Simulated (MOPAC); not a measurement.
# PM3 run of CH2FI (fluoroiodomethane)

What is the adiabatic ionisation energy of CH2FI (fluoroiodomethane) at PM3? 

The results are computed with MOPAC 23.2.5.

9 further runs of the same task are left out: 9 set aside as unsound or not needed.

## Step 1: The molecule

CH2FI: 5 atoms, total charge 0, spin state singlet. SMILES: `FCI`. All atoms were displaced at random from a relaxed shape. The run starts from this shape.

Bond lengths: F1–C2 1.350 Å, C2–I3 2.156 Å, C2–H4 1.077 Å, C2–H5 1.079 Å. Angles: F1–C2–I3 108.9°, F1–C2–H4 109.5°, F1–C2–H5 109.5°, I3–C2–H4 107.2°, I3–C2–H5 106.5°, H4–C2–H5 115.0°.

## Step 2: A structure relaxation at PM3

Input file calc.mop:

```
PM3 MULLIK SINGLET DISP CYCLES=300 BONDS GNORM=0.05 AUX(PRECISION=6) THREADS=1
CH2FI

F      1.175111 1     0.697614 1    -0.190155 1
C      0.156847 1    -0.135765 1     0.110841 1
I     -1.629039 1     0.560762 1    -0.875968 1
H      0.370210 1    -1.118778 1    -0.274848 1
H     -0.041871 1    -0.094038 1     1.170896 1
```

Run with:

```console
mopac calc.mop
```

calc.out:

```text
MOPAC v23.2.5
PM3 CALCULATION RESULTS
[...]
 *  GNORM      - EXIT WHEN GRADIENT NORM DROPS BELOW 0.050
[...]
           Empirical Formula: C H2 F I  =     5 atoms
      MOLECULAR POINT GROUP   :   Cs
[...]
 CYCLE:     1 TIME:   0.000 TIME LEFT:  2.00D  GRAD.:    74.586 HEAT: -29.11172
[...]
 CYCLE:    14 TIME:   0.000 TIME LEFT:  2.00D  GRAD.:     0.047 HEAT: -32.11600
[...]
     SCF FIELD WAS ACHIEVED
[...]
                              SUM =        -32.11600 KCAL/MOL = FINAL HEAT OF FORMATION
          TOTAL ENERGY            =       -878.45737 EV
          ELECTRONIC ENERGY       =      -1751.31434 EV
          CORE-CORE REPULSION     =        872.85697 EV
          COSMO AREA              =         97.43 SQUARE ANGSTROMS
          COSMO VOLUME            =         83.00 CUBIC ANGSTROMS
          GRADIENT NORM           =          0.04697          =       0.02100 PER ATOM
          IONIZATION POTENTIAL    =          9.723809 EV
          HOMO LUMO ENERGIES (EV) =         -9.724 -1.038
          NO. OF FILLED LEVELS    =         10
          MOLECULAR WEIGHT        =        159.9297         POINT GROUP:  Cs
[...]
                             CARTESIAN COORDINATES
   1    F        1.147149485     0.695277321    -0.196561471
   2    C        0.104944051    -0.102340545     0.075144489
   3    I       -1.595448498     0.550589869    -0.859928023
   4    H        0.328776509    -1.113958313    -0.292109780
   5    H       -0.076784144    -0.089955644     1.159215474
           Empirical Formula: C H2 F I  =     5 atoms
      MOLECULAR POINT GROUP   :   Cs
[...]
              NET ATOMIC CHARGES AND DIPOLE CONTRIBUTIONS
  ATOM NO.   TYPE          CHARGE      No. of ELECS.   s-Pop       p-Pop
    1          F          -0.114187        7.1142     1.76764     5.34655
    2          C           0.078313        3.9217     1.20123     2.72046
    3          I          -0.100262        7.1003     1.98547     5.11479
    4          H           0.068073        0.9319     0.93193
    5          H           0.068063        0.9319     0.93194
 DIPOLE           X         Y         Z       TOTAL
 POINT-CHG.     0.261    -1.079     0.834     1.388
 HYBRID        -0.102    -0.181     0.099     0.230
 SUM            0.159    -1.259     0.933     1.575
[...]
 * JOB ENDED NORMALLY *
[...]
```

It took 0.04 s on 1 thread of Arm Neoverse V1, shared host.

Steps, from the record of the run:

| step | energy from the first frame kept (eV) | largest force (eV/Å) |
| --- | --- | --- |
| 0 | 0.0000 | 2.1337 |
| 1 | -0.0025 | 3.8544 |
| 2 | -0.1044 | 1.2737 |
| 3 | -0.1243 | 0.4853 |
| 4 | -0.1258 | 0.2717 |
| 5 | -0.1279 | 0.1826 |
| 6 | -0.1291 | 0.0926 |
| 7 | -0.1301 | 0.0948 |
| 8 | -0.1302 | 0.0233 |
| 9 | -0.1303 | 0.0090 |
| 10 | -0.1303 | 0.0044 |
| 11 | -0.1303 | 0.0021 |
| 12 | -0.1303 | 0.0014 |
| 13 | -0.1303 | 0.0012 |

After the run. Bond lengths: F1–C2 1.340 Å, C2–I3 2.047 Å, C2–H4 1.099 Å, C2–H5 1.099 Å. Angles: F1–C2–I3 111.3°, F1–C2–H4 108.8°, F1–C2–H5 108.8°, I3–C2–H4 108.1°, I3–C2–H5 108.0°, H4–C2–H5 111.9°.

## Step 3: The doublet cation: a geometry optimisation at PM3

Input file mol.mop:

```
PM3 GNORM=0.05 CYCLES=300 UHF DOUBLET CHARGE=1 DISP THREADS=1 AUX(PRECISION=6)
CH2FI

F      1.147149 +1     0.695277 +1    -0.196561 +1
C      0.104944 +1    -0.102341 +1     0.075144 +1
I     -1.595448 +1     0.550590 +1    -0.859928 +1
H      0.328777 +1    -1.113958 +1    -0.292110 +1
H     -0.076784 +1    -0.089956 +1     1.159215 +1
```

Run with:

```console
mopac mol.mop
```

mol.out:

```text
MOPAC v23.2.5
PM3 CALCULATION RESULTS
[...]
 *  GNORM      - EXIT WHEN GRADIENT NORM DROPS BELOW 0.050
[...]
           Empirical Formula: C H2 F I  =     5 atoms
      MOLECULAR POINT GROUP   :   Cs
[...]
 CYCLE:     1 TIME:   0.000 TIME LEFT:  2.00D  GRAD.:    25.159 HEAT:  187.0298
[...]
 CYCLE:    16 TIME:   0.000 TIME LEFT:  2.00D  GRAD.:     0.038 HEAT:  186.6155
[...]
     SCF FIELD WAS ACHIEVED
[...]
                              SUM =        186.61552 KCAL/MOL = FINAL HEAT OF FORMATION
          TOTAL ENERGY            =       -868.97227 EV
          ELECTRONIC ENERGY       =      -1743.86928 EV
          CORE-CORE REPULSION     =        874.89700 EV
          COSMO AREA              =         97.06 SQUARE ANGSTROMS
          COSMO VOLUME            =         82.63 CUBIC ANGSTROMS
          GRADIENT NORM           =          0.03767          =       0.01685 PER ATOM
          IONIZATION POTENTIAL    =         14.659596 EV
          ALPHA SOMO LUMO (EV)    =        -15.356 -6.920
          BETA  SOMO LUMO (EV)    =        -14.660 -9.266
          NO. OF ALPHA ELECTRONS  =         10
          NO. OF BETA  ELECTRONS  =          9
          MOLECULAR WEIGHT        =        159.9297         POINT GROUP:  Cs
[...]
                             CARTESIAN COORDINATES
   1    F        1.144734651     0.693026114    -0.195634045
   2    C        0.086840861    -0.089687830     0.061341907
   3    I       -1.591306274     0.549634504    -0.858149788
   4    H        0.338412748    -1.117281557    -0.268874288
   5    H       -0.059918241    -0.109818179     1.159647522
           Empirical Formula: C H2 F I  =     5 atoms
      MOLECULAR POINT GROUP   :   Cs
[...]
              NET ATOMIC CHARGES AND DIPOLE CONTRIBUTIONS
  ATOM NO.   TYPE          CHARGE      No. of ELECS.   s-Pop       p-Pop
    1          F          -0.070290        7.0703     1.76312     5.30717
    2          C          -0.227220        4.2272     1.24456     2.98266
    3          I           1.035918        5.9641     1.99713     3.96695
    4          H           0.130783        0.8692     0.86922
    5          H           0.130810        0.8692     0.86919
 DIPOLE           X         Y         Z       TOTAL
 POINT-CHG.    -2.852    -0.593    -0.378     2.938
 HYBRID         0.070    -0.279     0.216     0.359
 SUM           -2.782    -0.871    -0.162     2.920
[...]
                    (S**2)  =    0.760674
[...]
 * JOB ENDED NORMALLY *
[...]
```

Wall time 0.04 s (1 thread of Arm Neoverse V1, shared host).

The path in brief:

| step | energy from the first frame kept (eV) | largest force (eV/Å) |
| --- | --- | --- |
| 0 | 0.0000 | 0.9360 |
| 1 | -0.0027 | 1.1548 |
| 2 | -0.0103 | 0.7282 |
| 3 | -0.0142 | 0.5062 |
| 4 | -0.0167 | 0.2344 |
| 5 | -0.0173 | 0.1056 |
| 6 | -0.0176 | 0.0531 |
| 7 | -0.0178 | 0.0334 |
| 8 | -0.0179 | 0.0227 |
| 9 | -0.0179 | 0.0126 |
| 10 | -0.0180 | 0.0085 |
| 11 | -0.0180 | 0.0045 |
| 12 | -0.0180 | 0.0032 |
| 13 | -0.0180 | 0.0023 |
| 14 | -0.0180 | 0.0018 |
| 15 | -0.0180 | 0.0010 |

After the run. Bond lengths: F1–C2 1.341 Å, C2–I3 2.018 Å, C2–H4 1.108 Å, C2–H5 1.108 Å. Angles: F1–C2–I3 112.6°, F1–C2–H4 107.8°, F1–C2–H5 107.8°, I3–C2–H4 110.3°, I3–C2–H5 110.3°, H4–C2–H5 108.0°.

## Step 4: Summary of results

Level: PM3.

| quantity | value |
| --- | --- |
| run 1, PM3: total energy at the end | -32.28271 Eh |
| run 1, PM3: dipole moment | 1.58 D |
| run 1, PM3: HOMO energy | -9.72 eV |
| run 1, PM3: LUMO energy | -1.04 eV |
| run 1, PM3: HOMO–LUMO gap | 8.69 eV |
| run 1, PM3: heat of formation | -32.1 kcal/mol |
| doublet cation: total energy at the end | -31.93414 Eh |
| doublet cation: HOMO energy (over α and β) | -14.66 eV |
| doublet cation: LUMO energy (over α and β) | -9.27 eV |
| doublet cation: heat of formation | 186.6 kcal/mol |
| doublet cation: ⟨S²⟩ | 0.761 |
| adiabatic ionisation energy (to the doublet cation, no zero-point term) | 9.485 eV |

The adiabatic ionisation energy (to the doublet cation, no zero-point term) is 9.49 eV (915 kJ/mol). The optimisation (run 1, PM3) took 13 steps and changed the energy by -0.130 eV. Mulliken charges (run 1, PM3) run from -0.12 on F1 to +0.15 on H4. The optimisation (doublet cation) took 15 steps and changed the energy by -0.018 eV.
